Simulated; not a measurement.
# In2H: a trial structure relaxed, part 2 of 3

Aim: relax a trial structure of In2H and see where it ends.

DFT PBE, scalar-relativistic, plane waves, PAW. Earlier steps stand in the parts before.

## (3) A loose first relaxation

input.yaml reads:

```yaml
crystal:
  lattice:
    - [4.45667265, 0.0, 0.0]
    - [-2.22833633, 3.85959174, 0.0]
    - [0.0, 0.0, 15.0]
  atoms:
    - { symbol: In, position: [0.33333333, 0.66666667, 0.47188219] }
    - { symbol: In, position: [0.66666667, 0.33333333, 0.47188219] }
    - { symbol: H, position: [0.0, 0.0, 0.52811781] }
  periodic: [true, true, false]
basis:
  ecutwfc: 420
kpoints:
  mp_grid: { grid: [6, 6, 1] }
hamiltonian:
  xc: pbe
scf:
  occupations: { method: gaussian, width: 0.1 }
  lower_state_search: "off"
output:
  forces: true
  stress: true
  eigenvalues: true
relax:
  adjacent_minimum: "off"
  f_tol: 0.04
  max_steps: 70
  cell: { stress_2d_tol: 0.16 }
```

On the command line:

```
dft run input.yaml --threads 1 --pin off --max-ram 2048MiB --backend cpu --events-out ev --progress --plain --runs-dir out
```

Output:

```text
Warning: crystal.periodic: the lattice vector that does not repeat stood 0.000° off the slab's normal, 15.000 Å along it as the deck builds it. The run solves the slab on a vector along the normal, 25.487 Å long, with every atom where it was (on the deck's vector they left 14.16 Å outside them, and the widest stretch free of ions among them is 0.84 Å). A fractional position that the run reports is one of the run's cell, which starts as this one, and not of the deck's: it goes into a deck with that cell's vectors. The slab on that cell runs as it stands in a deck that lists each atom with its symbol and moment, types crystal.periodic and leaves out crystal.checkpoint, crystal.saddle_side, crystal.structure_sha256, crystal.space_group, crystal.setting, crystal.reduce_to_primitive, crystal.supercell, crystal.defects and each atom's wyckoff. Where those keys changed the vectors of the plane, lay the indices of each lattice_plane and lattice_line anew on these rows. Along the normal they count this vector already. An outside_sphere can name other atoms there (type this run's as sites). In the order of the run's atom list the slab is: crystal.lattice: [[4.45667265, 0.0, 0.0], [-2.22833633, 3.85959174, 0.0], [0.0, -0.0, 25.4870686]]; position: [0.33333333, 0.66666667, 0.27771859373423585]; position: [0.6666666699999999, 0.33333333, 0.27771859373423585]; position: [0.0, 0.0, 0.31081515392476317];
Warning: RAYON_NUM_THREADS=1 ignored (pool sized by the plan → 1); use --threads N
crystal.periodic: the lattice vector that does not repeat stood 0.000° off the slab's normal, 15.000 Å along it as the deck builds it. The run solves the slab on a vector along the normal, 25.487 Å long, with every atom where it was (on the deck's vector they left 14.16 Å outside them, and the widest stretch free of ions among them is 0.84 Å). A fractional position that the run reports is one of the run's cell, which starts as this one, and not of the deck's: it goes into a deck with that cell's vectors. The slab on that cell runs as it stands in a deck that lists each atom with its symbol and moment, types crystal.periodic and leaves out crystal.checkpoint, crystal.saddle_side, crystal.structure_sha256, crystal.space_group, crystal.setting, crystal.reduce_to_primitive, crystal.supercell, crystal.defects and each atom's wyckoff. Where those keys changed the vectors of the plane, lay the indices of each lattice_plane and lattice_line anew on these rows. Along the normal they count this vector already. An outside_sphere can name other atoms there (type this run's as sites). In the order of the run's atom list the slab is: crystal.lattice: [[4.45667265, 0.0, 0.0], [-2.22833633, 3.85959174, 0.0], [0.0, -0.0, 25.4870686]]; position: [0.33333333, 0.66666667, 0.27771859373423585]; position: [0.6666666699999999, 0.33333333, 0.27771859373423585]; position: [0.0, 0.0, 0.31081515392476317];
Engine: dft, aarch64-unknown-linux-gnu
Pseudopotentials: kind: paw
Pseudopotential: In, paw, valence charge 13, recommended cutoff 420 eV (normal), In.paw
Pseudopotential: H, paw, valence charge 1, recommended cutoff 420 eV (normal), H.paw
Functional definition: PBE
  parameter kappa = 0.804
  parameter beta = 0.06672455060314922
  exchange = pbe_x(kappa = kappa, mu = beta*pi^2/3)
  correlation = pbe_c(beta = beta)
Crystal: 3 atoms, lattice volume = 438.401 Å³
Basis set: ecut = 420 eV, 8611 PW (Γ), exchange–correlation on 60×60×360 points (8 copies of the dense FFT grid, shifted against one another)
Bands: 18, of which v1, the nominal top of the filled ones, is band 14 counted from 1 (13 counted from 0)
Symmetry: 12 space group operations
Space group: P6mm (ITA 183), of the structure as read, at distance tolerance 7.6e-5 Å
k-points: 7 of 36
Non-local potential: In, projectors of the file, l = 0: 2, l = 1: 2, l = 2: 2, l = 3: 2
Non-local potential: H, projectors of the file, l = 0: 2, l = 1: 1
PAW form: soft (Blöchl's): semilocal exchange-correlation on the pseudo side does not see the compensation charge
PAW one-centre angular grid: In, 590 points (default); XC on 64 Gauss nodes
PAW one-centre angular grid: H, 110 points (default); XC on 64 Gauss nodes
Initial density: superposition of atomic densities (neutral atoms: chi_scale 0, normalization atom), corrected by the library's trained network
Initial wavefunctions: pseudopotential atomic-orbital guess
Functional: x = pbe(κ = 0.804, μ = 0.2195149727645171), c = pbe(β = 0.06672455060314922)
SCF iter   1: F=—  HF=-11208.338546 eV  |F-HF|=—  |Δ(HF+E_count)|=         —  Δρ=9.14e-4  dr2=1.02e-2  ethr=1.77e-3  ⟨swp⟩=9.3  Hψ=906  notcnv=0
preconditioner: auto → LDOS  [insulator: Δε(μ)=0.463 eV  Ē_g=15.145 eV  σ=0.100 eV  W_gap=0.67  n_scr=42 (ndim 8)  ℏωp=9.2 eV  f_vac=0.795  D(μ)=3.46/eV (n_scr^D=8)  ε∞_Penn≈1.4  β→1.0]
SCF iter   2: F=—  HF=-11208.340036 eV  |F-HF|=—  |Δ(HF+E_count)|=   1.49e-3  Δρ=5.41e-4  dr2=2.12e-3  ethr=3.77e-5  ⟨swp⟩=3.9  Hψ=370  notcnv=0  defer=2
SCF iter   3: F=—  HF=-11208.340549 eV  |F-HF|=—  |Δ(HF+E_count)|=   5.13e-4  Δρ=4.68e-4  dr2=1.96e-3  ethr=7.85e-6  ⟨swp⟩=2.6  Hψ=276  notcnv=0  defer=2
SCF iter   4: F=—  HF=-11208.340168 eV  |F-HF|=—  |Δ(HF+E_count)|=   3.81e-4  Δρ=9.10e-5  dr2=1.08e-4  ethr=7.26e-6  ⟨swp⟩=2.4  Hψ=241  notcnv=0  defer=2
SCF iter   5: F=—  HF=-11208.340223 eV  |F-HF|=—  |Δ(HF+E_count)|=   5.50e-5  Δρ=5.62e-5  dr2=5.73e-5  ethr=3.98e-7  ⟨swp⟩=3.3  Hψ=295  notcnv=0  defer=2
SCF iter   6: F=—  HF=-11208.340259 eV  |F-HF|=—  |Δ(HF+E_count)|=   3.63e-5  Δρ=2.68e-5  dr2=5.56e-6  ethr=2.12e-7  ⟨swp⟩=2.9  Hψ=236  notcnv=0  defer=2
SCF iter   7: F=—  HF=-11208.340260 eV  |F-HF|=—  |Δ(HF+E_count)|=   1.08e-6  Δρ=9.13e-6  dr2=1.07e-6  ethr=2.06e-8  ⟨swp⟩=3.3  Hψ=294  notcnv=0  defer=2
SCF iter   8: F=-11208.340261 eV  HF=-11208.340261 eV  |F-HF|=9.34e-8  |Δ(HF+E_count)|=   7.00e-7  Δρ=2.32e-6  dr2=9.09e-8  ethr=3.70e-10  ⟨swp⟩=13.1  Hψ=934  notcnv=0
SCF 1 converged in 8 iterations: F = -11208.340261 eV  dr2 = 9.09e-8
relax step   1: F+E_penalty+E_count = -11208.34026116 eV  Δ(F+E_penalty+E_count) = +0.000e0 eV  max|allowed force component| = 3.840e-2 eV/Å  Δτ_max = 0.0000 Å  P = +6.244 N/m  Ω = 438.401 Å³  fix = [c, alpha, beta]  reactions: c +0.000 N/m  (8 SCF iters, dr2 threshold 1.00e-7 eV, accepted)
Crystal: 3 atoms, lattice volume = 483.138 Å³
Basis set: ecut = 420 eV, 9475 PW (Γ), exchange–correlation on 60×60×360 points (8 copies of the dense FFT grid, shifted against one another)
Initial density: handed on by an earlier stage of this run
Initial wavefunctions: those handed on with the density
iter 1 solved again at ethr=7.53e-5 eV; its pass at ethr=3.10e-3 eV (dr2=2.03e-2 eV) is discarded
SCF iter   1: F=—  HF=-11208.788259 eV  |F-HF|=—  |Δ(HF+E_count)|=         —  Δρ=1.53e-3  dr2=1.98e-2  ethr=7.53e-5  ⟨swp⟩=2.6  Hψ=1192  notcnv=0
preconditioner: auto → LDOS  [insulator: Δε(μ)=0.520 eV  Ē_g=14.738 eV  σ=0.100 eV  W_gap=0.64  n_scr=42 (ndim 8)  ℏωp=8.8 eV  f_vac=0.799  D(μ)=4.08/eV (n_scr^D=10)  ε∞_Penn≈1.4  β→1.0]
SCF iter   2: F=—  HF=-11208.785748 eV  |F-HF|=—  |Δ(HF+E_count)|=   2.51e-3  Δρ=1.04e-3  dr2=5.29e-3  ethr=7.33e-5  ⟨swp⟩=2.3  Hψ=253  notcnv=0
SCF iter   3: F=—  HF=-11208.785901 eV  |F-HF|=—  |Δ(HF+E_count)|=   1.54e-4  Δρ=4.71e-4  dr2=2.18e-3  ethr=1.96e-5  ⟨swp⟩=2.9  Hψ=280  notcnv=0
SCF iter   4: F=—  HF=-11208.785763 eV  |F-HF|=—  |Δ(HF+E_count)|=   1.39e-4  Δρ=2.02e-4  dr2=4.32e-4  ethr=8.08e-6  ⟨swp⟩=2.4  Hψ=231  notcnv=0
SCF iter   5: F=—  HF=-11208.785749 eV  |F-HF|=—  |Δ(HF+E_count)|=   1.35e-5  Δρ=8.39e-5  dr2=9.44e-5  ethr=1.60e-6  ⟨swp⟩=2.1  Hψ=222  notcnv=0
SCF iter   6: F=—  HF=-11208.785783 eV  |F-HF|=—  |Δ(HF+E_count)|=   3.41e-5  Δρ=2.16e-5  dr2=4.14e-6  ethr=3.50e-7  ⟨swp⟩=2.7  Hψ=289  notcnv=0
SCF iter   7: F=—  HF=-11208.785789 eV  |F-HF|=—  |Δ(HF+E_count)|=   6.08e-6  Δρ=5.82e-6  dr2=5.40e-7  ethr=1.53e-8  ⟨swp⟩=2.6  Hψ=226  notcnv=0
SCF iter   8: F=-11208.785790 eV  HF=-11208.785790 eV  |F-HF|=4.89e-8  |Δ(HF+E_count)|=   3.45e-7  Δρ=1.18e-6  dr2=3.54e-8  ethr=1.11e-9  ⟨swp⟩=10.4  Hψ=727  notcnv=0
SCF 2 converged in 8 iterations: F = -11208.785790 eV  dr2 = 3.54e-8
relax step   2: F+E_penalty+E_count = -11208.78578976 eV  Δ(F+E_penalty+E_count) = -4.455e-1 eV  max|allowed force component| = 5.912e-2 eV/Å  Δτ_max = 0.0362 Å  P = +2.375 N/m  Ω = 483.138 Å³  energy of the carried Pulay correction = -2.823e-3 eV  fix = [c, alpha, beta]  reactions: c +0.000 N/m  (8 SCF iters, dr2 threshold 3.00e-7 eV, accepted)
Crystal: 3 atoms, lattice volume = 517.803 Å³
Basis set: ecut = 420 eV, 10075 PW (Γ), exchange–correlation on 60×60×360 points (8 copies of the dense FFT grid, shifted against one another)
iter 1 solved again at ethr=2.10e-4 eV; its pass at ethr=3.10e-3 eV (dr2=5.68e-2 eV) is discarded
SCF iter   1: F=—  HF=-11208.942503 eV  |F-HF|=—  |Δ(HF+E_count)|=         —  Δρ=2.70e-3  dr2=5.65e-2  ethr=2.10e-4  ⟨swp⟩=2.0  Hψ=1145  notcnv=0
preconditioner: auto → LDOS  [insulator: Δε(μ)=0.148 eV  Ē_g=14.523 eV  σ=0.100 eV  W_gap=0.59  n_scr=42 (ndim 8)  ℏωp=8.5 eV  f_vac=0.800  D(μ)=2.19/eV (n_scr^D=6)  ε∞_Penn≈1.3  β→1.0]
SCF iter   2: F=—  HF=-11208.937730 eV  |F-HF|=—  |Δ(HF+E_count)|=   4.77e-3  Δρ=1.74e-3  dr2=2.88e-2  ethr=2.09e-4  ⟨swp⟩=2.3  Hψ=254  notcnv=0
SCF iter   3: F=—  HF=-11208.935077 eV  |F-HF|=—  |Δ(HF+E_count)|=   2.65e-3  Δρ=1.04e-3  dr2=9.74e-3  ethr=1.07e-4  ⟨swp⟩=2.4  Hψ=255  notcnv=0
SCF iter   4: F=—  HF=-11208.934127 eV  |F-HF|=—  |Δ(HF+E_count)|=   9.50e-4  Δρ=5.58e-4  dr2=2.31e-3  ethr=3.61e-5  ⟨swp⟩=2.4  Hψ=238  notcnv=0
SCF iter   5: F=—  HF=-11208.933820 eV  |F-HF|=—  |Δ(HF+E_count)|=   3.07e-4  Δρ=2.82e-4  dr2=5.44e-4  ethr=8.57e-6  ⟨swp⟩=2.0  Hψ=210  notcnv=0
SCF iter   6: F=—  HF=-11208.933699 eV  |F-HF|=—  |Δ(HF+E_count)|=   1.21e-4  Δρ=5.11e-5  dr2=1.89e-5  ethr=2.02e-6  ⟨swp⟩=2.4  Hψ=253  notcnv=0
SCF iter   7: F=—  HF=-11208.933764 eV  |F-HF|=—  |Δ(HF+E_count)|=   6.44e-5  Δρ=1.74e-5  dr2=3.72e-6  ethr=7.00e-8  ⟨swp⟩=3.0  Hψ=260  notcnv=0
SCF iter   8: F=—  HF=-11208.933764 eV  |F-HF|=—  |Δ(HF+E_count)|=   1.16e-8  Δρ=3.22e-6  dr2=3.10e-7  ethr=1.38e-8  ⟨swp⟩=2.3  Hψ=222  notcnv=0
SCF iter   9: F=-11208.933764 eV  HF=-11208.933764 eV  |F-HF|=2.86e-8  |Δ(HF+E_count)|=   1.75e-8  Δρ=1.95e-6  dr2=4.88e-8  ethr=1.11e-9  ⟨swp⟩=10.0  Hψ=701  notcnv=0
SCF 3 converged in 9 iterations: F = -11208.933764 eV  dr2 = 4.88e-8
relax step   3: F+E_penalty+E_count = -11208.93376355 eV  Δ(F+E_penalty+E_count) = -1.480e-1 eV  max|allowed force component| = 1.953e-2 eV/Å  Δτ_max = 0.1942 Å  P = +0.795 N/m  Ω = 517.803 Å³  energy of the carried Pulay correction = -4.830e-3 eV  fix = [c, alpha, beta]  reactions: c +0.000 N/m  (9 SCF iters, dr2 threshold 3.00e-7 eV, accepted)
[... 13 lines left out ...]
relax step   4: F+E_penalty+E_count = -11208.95403966 eV  Δ(F+E_penalty+E_count) = -2.028e-2 eV  max|allowed force component| = 1.380e-3 eV/Å  Δτ_max = 0.1000 Å  P = +0.160 N/m  Ω = 536.619 Å³  energy of the carried Pulay correction = -5.860e-3 eV  fix = [c, alpha, beta]  reactions: c +0.000 N/m  (8 SCF iters, dr2 threshold 3.00e-7 eV, accepted)
[... 11 lines left out ...]
relax step   5: F+E_penalty+E_count = -11208.95486656 eV  Δ(F+E_penalty+E_count) = -8.269e-4 eV  max|allowed force component| = 1.537e-2 eV/Å  Δτ_max = 0.0085 Å  P = +0.016 N/m  Ω = 541.212 Å³  energy of the carried Pulay correction = -6.106e-3 eV  fix = [c, alpha, beta]  reactions: c +0.000 N/m  (6 SCF iters, dr2 threshold 5.45e-8 eV, accepted)
[... 15 lines left out ...]
relax step   6: F+E_penalty+E_count = -11208.95857686 eV  Δ(F+E_penalty+E_count) = -3.710e-3 eV  max|allowed force component| = 5.220e-2 eV/Å  Δτ_max = 0.0788 Å  P = -0.091 N/m  Ω = 547.970 Å³  energy of the carried Pulay correction = -6.463e-3 eV  fix = [c, alpha, beta]  reactions: c -0.000 N/m  (10 SCF iters, accepted)
[... 13 lines left out ...]
relax step   7: F+E_penalty+E_count = -11208.95662374 eV  Δ(F+E_penalty+E_count) = +1.953e-3 eV  max|allowed force component| = 2.906e-2 eV/Å  Δτ_max = 0.1940 Å  P = -0.429 N/m  Ω = 560.060 Å³  energy of the carried Pulay correction = -7.090e-3 eV  fix = [c, alpha, beta]  (8 SCF iters, dr2 threshold 1.70e-7 eV, rejected (line search))
[... 13 lines left out ...]
relax step   8: F+E_penalty+E_count = -11208.96423859 eV  Δ(F+E_penalty+E_count) = -5.662e-3 eV  max|allowed force component| = 2.007e-2 eV/Å  Δτ_max = 0.0970 Å  P = +0.020 N/m  Ω = 546.720 Å³  energy of the carried Pulay correction = -6.397e-3 eV  fix = [c, alpha, beta]  reactions: c +0.000 N/m  (9 SCF iters, accepted)
[... 14 lines left out ...]
relax step   9: F+E_penalty+E_count = -11208.96477368 eV  Δ(F+E_penalty+E_count) = -5.351e-4 eV  max|allowed force component| = 8.862e-3 eV/Å  Δτ_max = 0.0674 Å  P = -0.023 N/m  Ω = 548.150 Å³  energy of the carried Pulay correction = -6.473e-3 eV  fix = [c, alpha, beta]  reactions: c -0.000 N/m  (9 SCF iters, accepted)
Basis set: ecut = 420 eV, 10675 PW (Γ), exchange–correlation on 72×72×360 points (8 copies of the dense FFT grid, shifted against one another)
Initial wavefunctions: pseudopotential atomic-orbital guess (no wavefunctions were taken with the density)
iter 1 solved again at ethr=4.56e-7 eV; its pass at ethr=3.10e-3 eV (dr2=1.23e-4 eV) is discarded
SCF iter   1: F=—  HF=-11208.971890 eV  |F-HF|=—  |Δ(HF+E_count)|=         —  Δρ=1.73e-4  dr2=3.55e-5  ethr=4.56e-7  ⟨swp⟩=4.7  Hψ=1266  notcnv=0
preconditioner: auto → LDOS  [metal: Δε(μ)=0.022 eV  Ē_g=14.331 eV  σ=0.100 eV  W_gap=0.13  n_scr=54 (ndim 8)  ℏωp=8.2 eV  f_vac=0.800  D(μ)=2.42/eV (n_scr^D=6)  β→1.0]
SCF iter   2: F=—  HF=-11208.973510 eV  |F-HF|=—  |Δ(HF+E_count)|=   1.62e-3  Δρ=1.27e-5  dr2=1.13e-6  ethr=1.32e-7  ⟨swp⟩=2.1  Hψ=161  notcnv=0
SCF iter   3: F=—  HF=-11208.973490 eV  |F-HF|=—  |Δ(HF+E_count)|=   1.99e-5  Δρ=2.16e-6  dr2=3.09e-8  ethr=4.18e-9  ⟨swp⟩=3.7  Hψ=251  notcnv=0
SCF iter   4: F=—  HF=-11208.973490 eV  |F-HF|=—  |Δ(HF+E_count)|=   2.42e-7  Δρ=1.68e-6  dr2=1.79e-8  ethr=1.14e-10  ⟨swp⟩=3.0  Hψ=289  notcnv=0
SCF iter   5: F=—  HF=-11208.973490 eV  |F-HF|=—  |Δ(HF+E_count)|=   2.51e-8  Δρ=4.11e-7  dr2=2.04e-9  ethr=6.63e-11  ⟨swp⟩=2.1  Hψ=221  notcnv=0
SCF iter   6: F=-11208.973490 eV  HF=-11208.973490 eV  |F-HF|=1.66e-9  |Δ(HF+E_count)|=   3.01e-8  Δρ=1.86e-7  dr2=2.61e-10  ethr=1.00e-12  ⟨swp⟩=12.7  Hψ=722  notcnv=0
SCF 10 converged in 6 iterations: F = -11208.973490 eV  dr2 = 2.61e-10
relax step  10: F+E_penalty+E_count = -11208.97349011 eV  Δ(F+E_penalty+E_count) = -8.716e-3 eV  max|allowed force component| = 8.964e-3 eV/Å  Δτ_max = 0.0000 Å  P = +0.040 N/m  Ω = 548.150 Å³  fix = [c, alpha, beta]  reactions: c +0.000 N/m  stress off target by 4.04e-2 N/m on what of the cell is left free  SCF on the basis re-selected at this cell (its energy is not comparable with the rows above)  (6 SCF iters)
basis re-selected at this cell: Δ(F+E_penalty+E_count) = -8.716e-3 eV, ΔP = +0.064 N/m vs the last step (what re-selecting the basis moved, of the pressure what is left beyond the Pulay correction that the steps carried, after the strain that the cell walked since its last selection, with what the two solves' SCF thresholds leave and, on support functions, any second-order correction that the steps lacked; it is no measure of the basis error at this ecutwfc). The dense FFT grid was sized anew with the basis: this SCF ran on 36×36×180 points, the steps before it on 30×30×180, so part of this shift can come from that change (see relax.cell in the input reference). This SCF's stress stands 4.04e-2 N/m from its target on what of the cell is left free (relax.cell.stress_2d_tol is 1.60e-1 N/m) and its largest allowed force component is 8.96e-3 eV/Å (relax.f_tol is 4.00e-2 eV/Å): within both
SCF converged after 6 iterations
Free energy (F): -11208.973490 eV
Harris-Foulkes:  -11208.973490 eV  (|F-HF|=1.66e-9)
Internal energy: -11208.961436 eV  (E = F + TS)
E sigma→0 (E₀):  -11208.967463 eV
Entropy (-TS):   -0.012054 eV (-4.018 meV/atom)
Fermi energy:    -3.905020 eV
--- Per-component energies (eV) ---
  E_band       = -419.098414
  E_kinetic    = 492.028697
  E_local      = -20219.702823  (includes V_loc(G=0)·N_el)
  E_nonlocal   = 732.815777
  E_hartree    = 9689.824863
  E_xc         = -438.604643
  E_vxc        = -208.089872  (∫ρ·V_xc dr)
  E_paw        = -8303.014307  (= ΣΔE_a)
  E_vpaw       = -595.797506  (= ΣTr[D̂ρ^β])
  E_aug_tail   = -0.000910  (compensation charges beyond the density's cutoff)
  E_ewald      = 6837.691909
  E_smearing   = -0.012054  (= −TS)
  E_closure    = -0.000000  (closes the sum)
  Σ components = -11208.973490   (vs F -11208.973490, Δ=0.00e0)
--- Forces (eV/Å), atoms counted from 1 ---
  atom   1  In    -0.00000000     0.00000000    -0.00448021
  atom   2  In     0.00000000     0.00000000    -0.00448021
  atom   3  H     -0.00000000    -0.00000000     0.00896541
  max |Σ_I F_I| component: 4.99e-6 eV/Å
--- 2D stress c σ (N/m, compression-positive) ---
        0.040429       0.000000       0.000000
        0.000000       0.040429       0.000000
        0.000000       0.000000       0.000000
  P = ½ c Tr σ = 0.0404 N/m
--- Band table (eV; the first three rows and the last of 7) ---
  k-point 0: bands = ["-18.7191", "-18.5860", "-18.5860", "-18.5623", "-18.5623", "-18.3377", "-18.3377", "-18.3159", "-18.3134", "-18.3134", "-11.2327", "-4.5821", "-3.8979", "-3.4936", "-2.9775", "-2.9775", "-0.7658", "-0.1302"]
  k-point 1: bands = ["-18.7177", "-18.6213", "-18.6146", "-18.5924", "-18.5753", "-18.3509", "-18.3314", "-18.3218", "-18.2515", "-18.2448", "-11.0105", "-5.4088", "-4.3644", "-4.2200", "-3.4363", "-1.3727 (-1.3727°)", "-0.5474", "0.0881"]
  k-point 2: bands = ["-18.7397", "-18.6987", "-18.6576", "-18.6044", "-18.5494", "-18.3817", "-18.3354", "-18.3196", "-18.1627", "-18.1481", "-10.3478", "-7.4015", "-4.6621", "-4.0524", "-3.7228", "-0.8881 (-0.8880°)", "0.0652", "0.4341"]
  k-point 6: bands = ["-18.8212", "-18.6733", "-18.6733", "-18.6232", "-18.4664", "-18.4664", "-18.3027", "-18.2701", "-18.2701", "-18.0115", "-8.8301", "-8.8301", "-7.1708", "-2.3839", "-2.3839", "-1.3908", "0.5155", "1.3166"]
  ° read free of the cell's end (the report's vacuum.weakly_bound_levels)
--- Relaxed structure (9 steps of the walk, 8 accepted, 1 SCFs on fresh bases) ---
  F+E_penalty+E_count = -11208.97349011 eV   max|allowed force component| = 8.964e-3 eV/Å   (the final SCF, on the basis selected at the relaxed cell)
  cell:  # Å, volume = 548.1505 Å³
    - [4.983387199144675, 3.227923663018506e-9, -1.5736328623496234e-81]
    - [-2.4916936023678016, 4.315739909739508, -1.1170937094564175e-82]
    - [-8.99937953740766e-81, -5.933474405758657e-81, 25.4870686]
  atoms:
    - { symbol: In, position: [0.3333333333333333, 0.6666666666666666, 0.2891373581716986] }
    - { symbol: In, position: [0.6666666666666667, 0.3333333333333333, 0.2891373581716986] }
    - { symbol: H, position: [2.416669385848414e-18, -1.807528651250817e-27, 0.2879776250498378] }
```

Run time: 58 s. Hardware: 1 thread of Arm Neoverse V2, shared host; peak memory 0.54 GiB.

Step by step:

| step | energy from step 1 (eV/cell) | largest force component (eV/Å) | area (Å²) |
| --- | --- | --- | --- |
| 1 | 0.0000 | 0.0384 | 17.201 |
| 2 | -0.4455 | 0.0591 | 18.956 |
| 3 | -0.5935 | 0.0195 | 20.316 |
| 4 | -0.6138 | 0.0014 | 21.055 |
| 5 | -0.6146 | 0.0154 | 21.235 |
| 6 | -0.6183 | 0.0522 | 21.500 |
| 7 | -0.6164 | 0.0291 | 21.974 |
| 8 | -0.6240 | 0.0201 | 21.451 |
| 9 | -0.6245 | 0.0089 | 21.507 |
| 10 | -0.6332 | 0.0090 | 21.507 |

Step 1 is the start. The plane-wave basis is chosen anew at step 10, where the geometry repeats and the energy can jump. Not accepted: step 7. The program itself set the box along c to 25.5 Å, to cut off the images.

```
                                               before          after
                                 a (Å)          4.457          4.983
                                 b (Å)          4.457          4.983
                                 γ (°)          120.0          120.0
                        area (Å²/atom)           5.73           7.17
thickness between outermost nuclei (Å)           0.84           0.03
                 shortest distance (Å)          2.573          2.877
                           layer group  p6mm (No. 77)  p6mm (No. 77)
```

(Continued in part 3 of 3.)
